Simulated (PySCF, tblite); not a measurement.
# C6H8N4, a cluster of ions as drawn: infrared bands, interaction energy, NMR shifts and core binding energies, part 3 of 4

tblite 0.8.0 and PySCF 2.14.0. Atoms count from 0, parts from 1. Earlier steps stand in the parts before.

## 7. Nuclear shieldings: KT3/pcSseg-1 in methanol

What the job is given:

```
{"job": {"kind": "nmr", "xc": "KT3", "basis": "pcSseg-1", "pop": false, "solvent": "methanol", "scf": {"guess": "atom"}}, "charge": 0, "multiplicity": 1, "parts": [{"atoms": "0-10", "charge": 1, "multiplicity": 1}, {"atoms": "11-17", "charge": -1, "multiplicity": 1}]}
C     -0.795600    -0.867189    -0.323866
N      0.313942     0.076261    -0.300788
C      1.512795    -0.478201     0.312604
H     -0.546422    -1.798106    -0.844638
H     -1.649170    -0.404952    -0.816467
H     -1.071906    -1.111518     0.701784
H      0.527947     0.369114    -1.251410
H     -0.159568     1.376414     0.557667
H      2.304053     0.267834     0.283644
H      1.861191    -1.387451    -0.190449
H      1.295519    -0.718942     1.353231
N     -4.102421     4.689007     0.631437
C     -3.484403     3.934991     1.235053
C     -2.735818     3.000211     1.973303
C     -3.233899     2.565496     3.215615
N     -3.647262     2.202249     4.221618
C     -1.600036     2.500617     1.488370
N     -0.515897     2.177295     1.135622
```

Level: GIAO KT3/pcSseg-1 NMR shielding, non-relativistic, IEF-PCM methanol.

Log:

```text
final grid: 154192 points
cycle   1  E = -458.7234983515  dE =  2.495e+00  |g| = 1.680e+00  |ddm| = 4.327e+00
cycle   2  E = -457.6554353556  dE =  1.068e+00  |g| = 2.609e+00  |ddm| = 4.882e+00
cycle   3  E = -459.1039706181  dE = -1.449e+00  |g| = 1.050e+00  |ddm| = 4.027e+00
cycle   4  E = -459.3751565579  dE = -2.712e-01  |g| = 2.575e-01  |ddm| = 9.265e-01
cycle   5  E = -459.3881751200  dE = -1.302e-02  |g| = 1.139e-01  |ddm| = 3.189e-01
cycle   6  E = -459.3907127731  dE = -2.538e-03  |g| = 3.532e-02  |ddm| = 1.047e-01
cycle   7  E = -459.3909805528  dE = -2.678e-04  |g| = 9.959e-03  |ddm| = 2.930e-02
cycle   8  E = -459.3909950210  dE = -1.447e-05  |g| = 6.139e-03  |ddm| = 1.030e-02
cycle   9  E = -459.3910033945  dE = -8.373e-06  |g| = 5.964e-04  |ddm| = 4.151e-03
cycle  10  E = -459.3910034669  dE = -7.243e-08  |g| = 2.267e-04  |ddm| = 7.562e-04
cycle  11  E = -459.3910034786  dE = -1.169e-08  |g| = 8.858e-05  |ddm| = 2.886e-04
cycle  12  E = -459.3910034806  dE = -2.003e-09  |g| = 2.332e-05  |ddm| = 1.037e-04
cycle  13  E = -459.3910034806  dE = -2.842e-11  |g| = 2.038e-05  |ddm| = 3.706e-05
converged SCF energy = -459.3910034806

GIAO shielding tensors (ppm)
atom      isotropic    diamagn.    paramagn.     s11        s22        s33       span
  0 C      146.554     249.708    -103.154    123.931    131.657    184.074     60.142
  1 N      207.305     321.158    -113.854    194.073    198.596    229.245     35.173
  2 C      146.509     247.465    -100.956    123.950    130.843    184.734     60.784
  3 H       29.134      31.620      -2.486     25.268     26.930     35.205      9.937
  4 H       28.906      33.545      -4.639     24.875     27.200     34.643      9.767
  5 H       29.456      34.116      -4.660     26.049     28.187     34.131      8.082
  6 H       29.955      34.911      -4.956     22.645     28.522     38.698     16.053
  7 H       15.309      30.016     -14.707      5.274      6.639     34.015     28.740
  8 H       28.950      30.424      -1.474     24.834     26.776     35.240     10.406
  9 H       29.098      30.273      -1.175     25.275     26.715     35.303     10.029
 10 H       29.477      31.923      -2.445     25.828     28.179     34.424      8.596
 11 N      -23.639     340.169    -363.808   -173.458   -118.223    220.766    394.224
 12 C       76.863     252.201    -175.337    -31.777    -17.289    279.657    311.434
 13 C      167.321     255.159     -87.838    160.476    163.970    177.517     17.040
 14 C       76.777     253.461    -176.684    -31.723    -17.427    279.482    311.205
 15 N      -23.796     340.829    -364.626   -173.302   -118.475    220.388    393.690
 16 C       31.215     267.218    -236.003    -50.250    -24.772    168.666    218.915
 17 N       42.944     334.996    -292.052    -79.311     83.829    124.315    203.626

== part 1 alone, relaxed ==
final grid: 76384 points
cycle   1  E = -137.4996421804  dE =  7.421e-01  |g| = 9.201e-01  |ddm| = 2.852e+00
cycle   2  E = -137.3304634066  dE =  1.692e-01  |g| = 1.191e+00  |ddm| = 1.526e+00
cycle   3  E = -137.7055992345  dE = -3.751e-01  |g| = 1.225e-01  |ddm| = 9.958e-01
cycle   4  E = -137.7081595799  dE = -2.560e-03  |g| = 5.962e-02  |ddm| = 1.016e-01
cycle   5  E = -137.7088982309  dE = -7.387e-04  |g| = 7.643e-03  |ddm| = 3.514e-02
cycle   6  E = -137.7089101206  dE = -1.189e-05  |g| = 8.340e-04  |ddm| = 5.388e-03
cycle   7  E = -137.7089102729  dE = -1.523e-07  |g| = 1.733e-04  |ddm| = 7.722e-04
cycle   8  E = -137.7089102809  dE = -7.988e-09  |g| = 1.652e-05  |ddm| = 1.821e-04
cycle   9  E = -137.7089102810  dE = -6.963e-11  |g| = 1.424e-06  |ddm| = 1.570e-05
converged SCF energy = -137.7089102810

GIAO shielding tensors (ppm)
atom      isotropic    diamagn.    paramagn.     s11        s22        s33       span
  0 C      145.548     247.362    -101.813    121.935    128.243    186.466     64.531
  1 N      205.194     317.606    -112.412    201.929    205.271    208.382      6.453
  2 C      145.530     247.351    -101.820    121.961    128.158    186.473     64.512
  3 H       28.646      29.456      -0.810     25.127     26.716     34.095      8.968
  4 H       28.355      27.990       0.365     24.291     25.840     34.934     10.643
  5 H       28.651      29.465      -0.814     25.129     26.723     34.102      8.972
  6 H       26.294      29.167      -2.873     19.337     23.230     36.315     16.979
  7 H       26.296      29.171      -2.875     19.338     23.235     36.317     16.979
  8 H       28.356      27.991       0.365     24.289     25.843     34.937     10.647
  9 H       28.645      29.454      -0.809     25.128     26.711     34.097      8.969
 10 H       28.647      29.457      -0.810     25.130     26.717     34.094      8.965

== part 2 alone, relaxed ==
final grid: 77808 points
cycle   1  E = -321.2733840110  dE =  1.606e+00  |g| = 1.341e+00  |ddm| = 3.204e+00
cycle   2  E = -320.7564673248  dE =  5.169e-01  |g| = 1.973e+00  |ddm| = 4.731e+00
cycle   3  E = -321.4285134412  dE = -6.720e-01  |g| = 1.023e+00  |ddm| = 3.778e+00
cycle   4  E = -321.6951942528  dE = -2.667e-01  |g| = 5.536e-02  |ddm| = 8.134e-01
cycle   5  E = -321.6954545716  dE = -2.603e-04  |g| = 4.519e-02  |ddm| = 6.461e-02
cycle   6  E = -321.6959217409  dE = -4.672e-04  |g| = 3.788e-03  |ddm| = 3.306e-02
cycle   7  E = -321.6959253418  dE = -3.601e-06  |g| = 5.391e-04  |ddm| = 4.210e-03
cycle   8  E = -321.6959253974  dE = -5.560e-08  |g| = 2.240e-04  |ddm| = 7.956e-04
cycle   9  E = -321.6959254079  dE = -1.048e-08  |g| = 6.093e-05  |ddm| = 2.356e-04
cycle  10  E = -321.6959254087  dE = -8.339e-10  |g| = 3.611e-06  |ddm| = 5.703e-05
converged SCF energy = -321.6959254087

GIAO shielding tensors (ppm)
atom      isotropic    diamagn.    paramagn.     s11        s22        s33       span
  0 N      -16.023     344.466    -360.489   -161.504    -70.649    184.083    345.587
  1 C       65.518     254.968    -189.451    -44.183    -27.135    267.871    312.054
  2 C      180.924     257.611     -76.687    166.208    188.192    188.374     22.166
  3 C       65.517     254.966    -189.448    -44.180    -27.126    267.857    312.037
  4 N      -15.994     344.468    -360.462   -161.502    -70.548    184.067    345.568
  5 C       65.507     254.968    -189.462    -44.190    -27.138    267.847    312.037
  6 N      -16.035     344.467    -360.502   -161.509    -70.652    184.057    345.567
```

Run time: 39 s. Hardware: 1 thread of Arm Neoverse V2, shared host; peak memory 0.89 GiB.

In short: δ C16 154.3, C14 108.8, C12 108.7, C2 39.0, H7 16.43, H4 2.83 ppm.

## 8. Shielding tensors: HF/pcSseg-0

Settings changed since step 7:

```diff
@@ -1,2 +1,2 @@
-{"job": {"kind": "nmr", "xc": "KT3", "basis": "pcSseg-1", "pop": false, "solvent": "methanol", "scf": {"guess": "atom"}}, "charge": 0, "multiplicity": 1, "parts": [{"atoms": "0-10", "charge": 1, "multiplicity": 1}, {"atoms": "11-17", "charge": -1, "multiplicity": 1}]}
+{"job": {"kind": "nmr", "xc": "HF", "basis": "pcSseg-0", "pop": true, "scf": {"guess": "sap"}}, "charge": 0, "multiplicity": 1, "parts": [{"atoms": "0-10", "charge": 1, "multiplicity": 1}, {"atoms": "11-17", "charge": -1, "multiplicity": 1}]}
 C     -0.795600    -0.867189    -0.323866
```

With the program's defaults for keys left out, this is: GIAO HF/pcSseg-0 NMR shielding, non-relativistic, gas phase.

Log:

```text
final grid: 154192 points
cycle   1  E = -333.0303084016  dE =  1.014e+02  |g| = 8.246e+00  |ddm| = 9.048e+01
cycle   2  E = -200.8862215635  dE =  1.321e+02  |g| = 9.568e+00  |ddm| = 1.331e+02
cycle   3  E = -359.1030518764  dE = -1.582e+02  |g| = 1.238e+01  |ddm| = 1.162e+02
cycle   4  E = -442.6324976164  dE = -8.353e+01  |g| = 3.024e+00  |ddm| = 6.289e+01
cycle   5  E = -443.1323720108  dE = -4.999e-01  |g| = 3.683e+00  |ddm| = 1.186e+01
cycle   6  E = -448.0688328621  dE = -4.936e+00  |g| = 1.207e+00  |ddm| = 4.064e+00
cycle   7  E = -448.3639537343  dE = -2.951e-01  |g| = 4.495e-01  |ddm| = 1.712e+00
cycle   8  E = -448.4162207762  dE = -5.227e-02  |g| = 1.732e-01  |ddm| = 6.084e-01
cycle   9  E = -448.4251859302  dE = -8.965e-03  |g| = 5.500e-02  |ddm| = 2.353e-01
cycle  10  E = -448.4268001749  dE = -1.614e-03  |g| = 1.603e-02  |ddm| = 1.028e-01
cycle  11  E = -448.4269882602  dE = -1.881e-04  |g| = 8.104e-03  |ddm| = 4.711e-02
cycle  12  E = -448.4270291433  dE = -4.088e-05  |g| = 5.117e-03  |ddm| = 1.696e-02
cycle  13  E = -448.4270478415  dE = -1.870e-05  |g| = 1.666e-03  |ddm| = 1.472e-02
cycle  14  E = -448.4270503514  dE = -2.510e-06  |g| = 7.236e-04  |ddm| = 4.805e-03
cycle  15  E = -448.4270508009  dE = -4.495e-07  |g| = 2.458e-04  |ddm| = 2.350e-03
cycle  16  E = -448.4270508674  dE = -6.648e-08  |g| = 9.630e-05  |ddm| = 8.355e-04
cycle  17  E = -448.4270508756  dE = -8.244e-09  |g| = 4.892e-05  |ddm| = 2.557e-04
cycle  18  E = -448.4270508782  dE = -2.533e-09  |g| = 2.426e-05  |ddm| = 1.216e-04
cycle  19  E = -448.4270508790  dE = -8.350e-10  |g| = 1.031e-05  |ddm| = 9.373e-05
converged SCF energy = -448.4270508790

GIAO shielding tensors (ppm)
atom      isotropic    diamagn.    paramagn.     s11        s22        s33       span
  0 C      164.662     247.325     -82.663    143.656    151.245    199.086     55.430
  1 N      254.756     324.133     -69.377    234.885    242.905    286.479     51.595
  2 C      164.415     244.319     -79.903    143.332    150.539    199.374     56.043
  3 H       31.181      32.035      -0.854     26.348     29.097     38.098     11.751
  4 H       30.692      33.249      -2.557     25.885     28.667     37.525     11.640
  5 H       31.201      33.178      -1.977     26.969     29.638     36.995     10.026
  6 H       33.873      36.242      -2.369     25.885     31.114     44.620     18.735
  7 H       17.951      28.442     -10.491      7.967      9.811     36.073     28.106
  8 H       30.575      30.318       0.257     25.412     28.134     38.178     12.765
  9 H       31.211      30.715       0.496     26.356     28.986     38.292     11.935
 10 H       31.158      30.810       0.348     26.294     29.774     37.405     11.111
 11 N      -83.281     320.525    -403.806   -283.618   -179.707    213.483    497.101
 12 C       69.842     270.678    -200.836    -61.495    -49.040    320.061    381.556
 13 C      180.351     249.251     -68.900    157.003    186.290    197.760     40.758
 14 C       69.630     271.965    -202.335    -61.613    -49.292    319.795    381.408
 15 N      -83.014     321.277    -404.291   -283.140   -179.406    213.503    496.644
 16 C       21.757     273.730    -251.973    -88.554    -63.536    217.362    305.916
 17 N       23.367     341.469    -318.102   -150.333     97.206    123.227    273.560

== part 1 alone, relaxed ==
final grid: 76384 points
cycle   1  E = -133.9691053070  dE = -1.160e+00  |g| = 1.144e+00  |ddm| = 3.210e+00
cycle   2  E = -134.1954755401  dE = -2.264e-01  |g| = 5.747e-01  |ddm| = 1.620e+00
cycle   3  E = -134.2611204683  dE = -6.564e-02  |g| = 3.948e-02  |ddm| = 4.097e-01
cycle   4  E = -134.2615003402  dE = -3.799e-04  |g| = 1.284e-02  |ddm| = 6.064e-02
cycle   5  E = -134.2615408022  dE = -4.046e-05  |g| = 1.209e-03  |ddm| = 2.180e-02
cycle   6  E = -134.2615414345  dE = -6.323e-07  |g| = 1.627e-04  |ddm| = 3.462e-03
cycle   7  E = -134.2615414491  dE = -1.468e-08  |g| = 3.325e-05  |ddm| = 3.732e-04
cycle   8  E = -134.2615414499  dE = -7.677e-10  |g| = 4.538e-06  |ddm| = 9.525e-05
converged SCF energy = -134.2615414499

GIAO shielding tensors (ppm)
atom      isotropic    diamagn.    paramagn.     s11        s22        s33       span
  0 C      162.566     245.378     -82.813    137.458    145.869    204.370     66.912
  1 N      253.305     329.256     -75.951    243.774    253.481    262.659     18.885
  2 C      162.549     245.371     -82.821    137.491    145.776    204.382     66.891
  3 H       30.032      28.221       1.811     25.253     28.009     36.834     11.581
  4 H       29.675      28.219       1.456     24.295     27.146     37.583     13.288
  5 H       30.037      28.229       1.808     25.252     28.019     36.841     11.589
  6 H       30.230      31.658      -1.429     23.027     26.388     41.274     18.247
  7 H       30.230      31.661      -1.431     23.027     26.390     41.274     18.248
  8 H       29.676      28.222       1.454     24.291     27.151     37.585     13.294
  9 H       30.031      28.221       1.810     25.251     28.007     36.836     11.584
 10 H       30.032      28.219       1.813     25.254     28.009     36.833     11.579

== part 2 alone, relaxed ==
final grid: 77808 points
cycle   1  E = -312.2218267566  dE = -3.666e-01  |g| = 2.760e+00  |ddm| = 5.599e+00
cycle   2  E = -311.0983649728  dE =  1.123e+00  |g| = 3.567e+00  |ddm| = 8.082e+00
cycle   3  E = -314.0303291187  dE = -2.932e+00  |g| = 1.245e-01  |ddm| = 6.203e+00
cycle   4  E = -314.0375717311  dE = -7.243e-03  |g| = 3.128e-02  |ddm| = 4.584e-01
cycle   5  E = -314.0381732104  dE = -6.015e-04  |g| = 1.217e-02  |ddm| = 9.894e-02
cycle   6  E = -314.0383062288  dE = -1.330e-04  |g| = 5.504e-03  |ddm| = 3.536e-02
cycle   7  E = -314.0383445481  dE = -3.832e-05  |g| = 2.433e-03  |ddm| = 2.012e-02
cycle   8  E = -314.0383534815  dE = -8.933e-06  |g| = 5.494e-04  |ddm| = 1.001e-02
cycle   9  E = -314.0383537607  dE = -2.791e-07  |g| = 1.039e-04  |ddm| = 1.791e-03
cycle  10  E = -314.0383537681  dE = -7.473e-09  |g| = 3.102e-05  |ddm| = 2.973e-04
cycle  11  E = -314.0383537684  dE = -2.993e-10  |g| = 2.012e-05  |ddm| = 7.014e-05
converged SCF energy = -314.0383537684

GIAO shielding tensors (ppm)
atom      isotropic    diamagn.    paramagn.     s11        s22        s33       span
  0 N      -58.143     321.131    -379.274   -256.061    -90.245    171.879    427.940
  1 C       58.785     274.335    -215.550    -77.778    -62.202    316.334    394.112
  2 C      199.995     237.618     -37.623    187.473    206.174    206.339     18.866
  3 C       58.802     274.337    -215.536    -77.753    -62.182    316.341    394.094
  4 N      -58.127     321.129    -379.256   -256.061    -90.179    171.858    427.920
  5 C       58.784     274.328    -215.543    -77.778    -62.200    316.331    394.109
  6 N      -58.169     321.129    -379.298   -256.101    -90.278    171.871    427.971
```

It took 7.7 s on 1 thread of Arm Neoverse V2, shared host; peak memory 0.72 GiB.

In short: δ C16 180.7, C14 132.8, C12 132.6, C2 38.1, H7 16.02, H8 3.40 ppm.

(Part 3 of 4 ends here.)
